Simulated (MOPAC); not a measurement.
# TaH3O4 (SMILES [O]=[Ta]([OH])([OH])[OH]) at PM7-HH

What is the vertical electron affinity of TaH3O4 at PM7-HH? 

The calculation is run with MOPAC 23.2.5.

5 further runs of the same task are left out: 1 that didn't finish, 4 set aside as unsound or not needed.

### 1 The structure to begin with

TaH3O4: 8 atoms, total charge 0, spin state singlet. SMILES: `[O]=[Ta]([OH])([OH])[OH]`. The shape comes from GFN2-xTB, which is rough for such elements, and wasn't checked as a minimum. This is one conformer, not always the lowest.

Bond lengths: O1–Ta2 1.717 Å, Ta2–O3 1.861 Å, Ta2–O4 1.855 Å, Ta2–O5 1.860 Å, O3–H6 0.959 Å, O4–H7 0.959 Å, O5–H8 0.959 Å. Angles: O1–Ta2–O3 106.9°, O1–Ta2–O4 107.4°, O1–Ta2–O5 107.0°, O3–Ta2–O4 111.8°, O3–Ta2–O5 111.5°, O4–Ta2–O5 111.9°, Ta2–O3–H6 141.9°, Ta2–O4–H7 144.6°, Ta2–O5–H8 142.4°.

### 2 Energy and gradient at PM7-HH

mol.xyz reads:

```xyz
8
gradient of H3O4Ta
O     -0.280860    -1.166790     1.326890
Ta    -0.015060    -0.045670     0.054140
O      1.729660     0.574590     0.237280
O     -1.254850     1.321010     0.248910
O     -0.246690    -0.971900    -1.541710
H      2.508850     0.482900     0.788500
H     -1.984630     1.644510     0.779810
H     -0.456410    -1.838650    -1.893830
```

mol.mop reads:

```
PM7-HH 1SCF GRADIENTS THREADS=1 AUX(PRECISION=6)
gradient of H3O4Ta

O  -0.28086 1 -1.16679 1  1.32689 1
Ta -0.01506 1 -0.04567 1  0.05414 1
O   1.72966 1  0.57459 1  0.23728 1
O  -1.25485 1  1.32101 1  0.24891 1
O  -0.24669 1 -0.97190 1 -1.54171 1
H   2.50885 1  0.48290 1  0.78850 1
H  -1.98463 1  1.64451 1  0.77981 1
H  -0.45641 1 -1.83865 1 -1.89383 1
```

Run with:

```console
obabel mol.xyz -omop -xk "PM7-HH 1SCF GRADIENTS THREADS=1 AUX(PRECISION=6)" -O mol.mop
mopac mol.mop
```

mol.out (excerpt; [...] marks lines left out):

```text
MOPAC v23.2.5
PM7-HH CALCULATION RESULTS
[...]
           Empirical Formula: H3 O4 Ta  =     8 atoms
      MOLECULAR POINT GROUP   :   C3v
[...]
     SCF FIELD WAS ACHIEVED
[...]
          FINAL HEAT OF FORMATION =       -326.29955 KCAL/MOL =   -1365.23730 KJ/MOL
          COSMO AREA              =        114.28 SQUARE ANGSTROMS
          COSMO VOLUME            =        101.10 CUBIC ANGSTROMS
          GRADIENT NORM           =         83.90955          =       29.66651 PER ATOM
          IONIZATION POTENTIAL    =         10.317467 EV
          HOMO LUMO ENERGIES (EV) =        -10.317  0.271
          NO. OF FILLED LEVELS    =         16
          MOLECULAR WEIGHT        =        247.9692         POINT GROUP:  C3v
[...]
                             CARTESIAN COORDINATES
   1    O       -0.280860000    -1.166790000     1.326890000
   2   Ta       -0.015060000    -0.045670000     0.054140000
   3    O        1.729660000     0.574590000     0.237280000
   4    O       -1.254850000     1.321010000     0.248910000
   5    O       -0.246690000    -0.971900000    -1.541710000
   6    H        2.508850000     0.482900000     0.788500000
   7    H       -1.984630000     1.644510000     0.779810000
   8    H       -0.456410000    -1.838650000    -1.893830000
           Empirical Formula: H3 O4 Ta  =     8 atoms
      MOLECULAR POINT GROUP   :   C3v
[...]
              NET ATOMIC CHARGES AND DIPOLE CONTRIBUTIONS
  ATOM NO.   TYPE          CHARGE      No. of ELECS.   s-Pop       p-Pop       d-Pop
    1          O          -0.281639        6.2816     1.81405     4.46758
    2         Ta           0.978300        4.0217     0.78840     0.04494     3.18836
    3          O          -0.571909        6.5719     1.71509     4.85682
    4          O          -0.572094        6.5721     1.71168     4.86041
    5          O          -0.572230        6.5722     1.71435     4.85788
    6          H           0.339843        0.6602     0.66016
    7          H           0.339853        0.6601     0.66015
    8          H           0.339876        0.6601     0.66012
 DIPOLE           X         Y         Z       TOTAL
 POINT-CHG.    -0.205    -0.702     0.829     1.106
 HYBRID         0.030     0.167    -0.183     0.249
 SUM           -0.175    -0.535     0.647     0.857
[...]
 * JOB ENDED NORMALLY *
[...]
```

It took 0.1 s on 1 thread of Intel Xeon Platinum 8259CL at 2.50GHz (Skylake/Cascade Lake), shared host.

### 3 The doublet anion, same level

Edit mol.xyz of step 2 so:

```diff
@@ -1,3 +1,3 @@
 8
-gradient of H3O4Ta
+H3O4Ta gradient
 O     -0.280860    -1.166790     1.326890
```

Edit mol.mop of step 2 so:

```diff
@@ -1,3 +1,3 @@
-PM7-HH 1SCF GRADIENTS THREADS=1 AUX(PRECISION=6)
-gradient of H3O4Ta
+UHF GRADIENTS 1SCF DOUBLET CHARGE=-1 PM7-HH AUX(PRECISION=6) THREADS=1
+H3O4Ta gradient
```

Run with:

```console
obabel mol.xyz -omop -xk "UHF GRADIENTS 1SCF DOUBLET CHARGE=-1 PM7-HH AUX(PRECISION=6) THREADS=1" -O mol.mop
mopac mol.mop
```

mol.out (excerpt; [...] marks lines left out):

```text
MOPAC v23.2.5
PM7-HH CALCULATION RESULTS
[...]
           Empirical Formula: H3 O4 Ta  =     8 atoms
      MOLECULAR POINT GROUP   :   C3v
[...]
     SCF FIELD WAS ACHIEVED
[...]
          FINAL HEAT OF FORMATION =       -329.10066 KCAL/MOL =   -1376.95717 KJ/MOL
          COSMO AREA              =        114.28 SQUARE ANGSTROMS
          COSMO VOLUME            =        101.10 CUBIC ANGSTROMS
          GRADIENT NORM           =        123.09787          =       43.52167 PER ATOM
          IONIZATION POTENTIAL    =          0.527827 EV
          ALPHA SOMO LUMO (EV)    =         -0.528  8.088
          BETA  SOMO LUMO (EV)    =         -4.840  5.410
          NO. OF ALPHA ELECTRONS  =         17
          NO. OF BETA  ELECTRONS  =         16
          MOLECULAR WEIGHT        =        247.9692         POINT GROUP:  C3v
[...]
                             CARTESIAN COORDINATES
   1    O       -0.280860000    -1.166790000     1.326890000
   2   Ta       -0.015060000    -0.045670000     0.054140000
   3    O        1.729660000     0.574590000     0.237280000
   4    O       -1.254850000     1.321010000     0.248910000
   5    O       -0.246690000    -0.971900000    -1.541710000
   6    H        2.508850000     0.482900000     0.788500000
   7    H       -1.984630000     1.644510000     0.779810000
   8    H       -0.456410000    -1.838650000    -1.893830000
           Empirical Formula: H3 O4 Ta  =     8 atoms
      MOLECULAR POINT GROUP   :   C3v
[...]
              NET ATOMIC CHARGES AND DIPOLE CONTRIBUTIONS
  ATOM NO.   TYPE          CHARGE      No. of ELECS.   s-Pop       p-Pop       d-Pop
    1          O          -0.409328        6.4093     1.80807     4.60126
    2         Ta           0.434254        4.5657     1.53854     0.04497     2.98224
    3          O          -0.611050        6.6110     1.72608     4.88497
    4          O          -0.606272        6.6063     1.72400     4.88227
    5          O          -0.610316        6.6103     1.72561     4.88471
    6          H           0.269103        0.7309     0.73090
    7          H           0.265239        0.7348     0.73476
    8          H           0.268368        0.7316     0.73163
 DIPOLE           X         Y         Z       TOTAL
 POINT-CHG.    -0.120    -0.366     0.441     0.586
 HYBRID         0.011     0.067    -0.073     0.100
 SUM           -0.110    -0.299     0.369     0.487
[...]
 * JOB ENDED NORMALLY *
[...]
```

It took 0.1 s on 1 thread of Intel Xeon Platinum 8259CL at 2.50GHz (Skylake/Cascade Lake), shared host.

### 4 Outcome

Level: PM7-HH.

```
                                                 quantity            value
                            singlet TaH3O4: dipole moment           0.86 D
                              singlet TaH3O4: HOMO energy        -10.32 eV
                              singlet TaH3O4: LUMO energy          0.27 eV
                            singlet TaH3O4: HOMO–LUMO gap         10.59 eV
singlet TaH3O4: heat of formation at this unrelaxed shape  -326.3 kcal/mol
                 singlet TaH3O4: largest force on an atom       2.501 eV/Å
                doublet anion: HOMO energy (over α and β)         -0.53 eV
                doublet anion: LUMO energy (over α and β)          5.41 eV
 doublet anion: heat of formation at this unrelaxed shape  -329.1 kcal/mol
                                      doublet anion: ⟨S²⟩            0.764
                  doublet anion: largest force on an atom       2.656 eV/Å
        vertical electron affinity (to the doublet anion)         0.121 eV
```

In words: At fixed nuclei the extra electron is bound by 0.12 eV (2.8 kcal/mol). The largest force (singlet TaH3O4) is 2.50 eV/Å: the shape isn't a stationary point for this species at this level. A minimal valence basis can't be trusted even for the sign of an electron affinity.
